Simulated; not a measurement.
**CdHgO2: a single-point run**

The task is a single-point run on CdHgO2. The structure is shown as the input types it. The cell is built on a prototype (ordering on zincblende) and needn't be the phase found in nature.

Computed with an electronic-structure code (density functional or hybrid calculation with the settings of its input, plane waves, unless a step's input says otherwise).

3 further runs of the same task are left out: 3 that didn't finish.

**1. The structure to begin with**

It takes space group P-4m2 (No. 115, tetragonal). The conventional cell has a = 3.641 Å, b = 3.641 Å, c = 5.133 Å, α = 90.00°, β = 90.00°, γ = 90.00°. Around Cd (site symmetry -4m2) lie 4 O at 2.19 Å. O (site symmetry 2mm) is surrounded by 2 Cd at 2.19 Å and 2 Hg at 2.26 Å. Around Hg (site symmetry -4m2) lie 4 O at 2.26 Å.

Coordinates:

```cif
data_structure
_symmetry_space_group_name_H-M 'P-4m2'
_symmetry_Int_Tables_number 115
_cell_length_a 3.6413
_cell_length_b 3.6413
_cell_length_c 5.1329
_cell_angle_alpha 90.000
_cell_angle_beta 90.000
_cell_angle_gamma 90.000
_cell_volume 68.06
loop_
_atom_site_label
_atom_site_type_symbol
_atom_site_symmetry_multiplicity
_atom_site_Wyckoff_symbol
_atom_site_fract_x
_atom_site_fract_y
_atom_site_fract_z
_atom_site_occupancy
Cd1 Cd 1 a 0.00000 0.00000 0.00000 1
O1 O 2 g 0.00000 0.50000 0.23797 1
Hg1 Hg 1 c 0.50000 0.50000 0.50000 1
```

**2. The calculation**

The input, input.yaml:

```yaml
crystal:
  lattice:
    - [3.6412914577, 0.0, 0.0]
    - [0.0, 3.6412914577, 0.0]
    - [0.0, 0.0, 5.1328868826]
  atoms:
    - { symbol: Cd, position: [0.0, 0.0, 0.0] }
    - { symbol: O, position: [0.0, 0.5, 0.23797217] }
    - { symbol: Hg, position: [0.5, 0.5, 0.5] }
    - { symbol: O, position: [0.5, 0.0, 0.76202783] }
kpoints:
  mp_grid: { grid: [6, 6, 4] }
hamiltonian:
  xc: pbe
scf:
  occupations: { method: methfessel_paxton, width: 1.5 }
  n_extra_bands: 5
output:
  forces: true
  stress: true
  eigenvalues: true
```

Started as:

```
> dft run input.yaml --threads 4 --pin off --max-ram 3686MiB --backend cpu --events-out ev --progress --plain --runs-dir out
```

Q: Will this input give a usable result? If not, why, and what should change?

This run ends as converged. That alone doesn't make the input a sound one.

In the input, scf.occupations.width is 1.5. A smearing this wide moves electrons out of filled levels into empty ones.

Run again and compare: set scf.occupations.width to 0.05.

Of two timed runs behind this (inputs of 4 atoms), the shorter took 2.7 s of wall time and the longer 3 s, on 4 threads of Arm Neoverse N1. The hosts were shared, and the program was a development build.
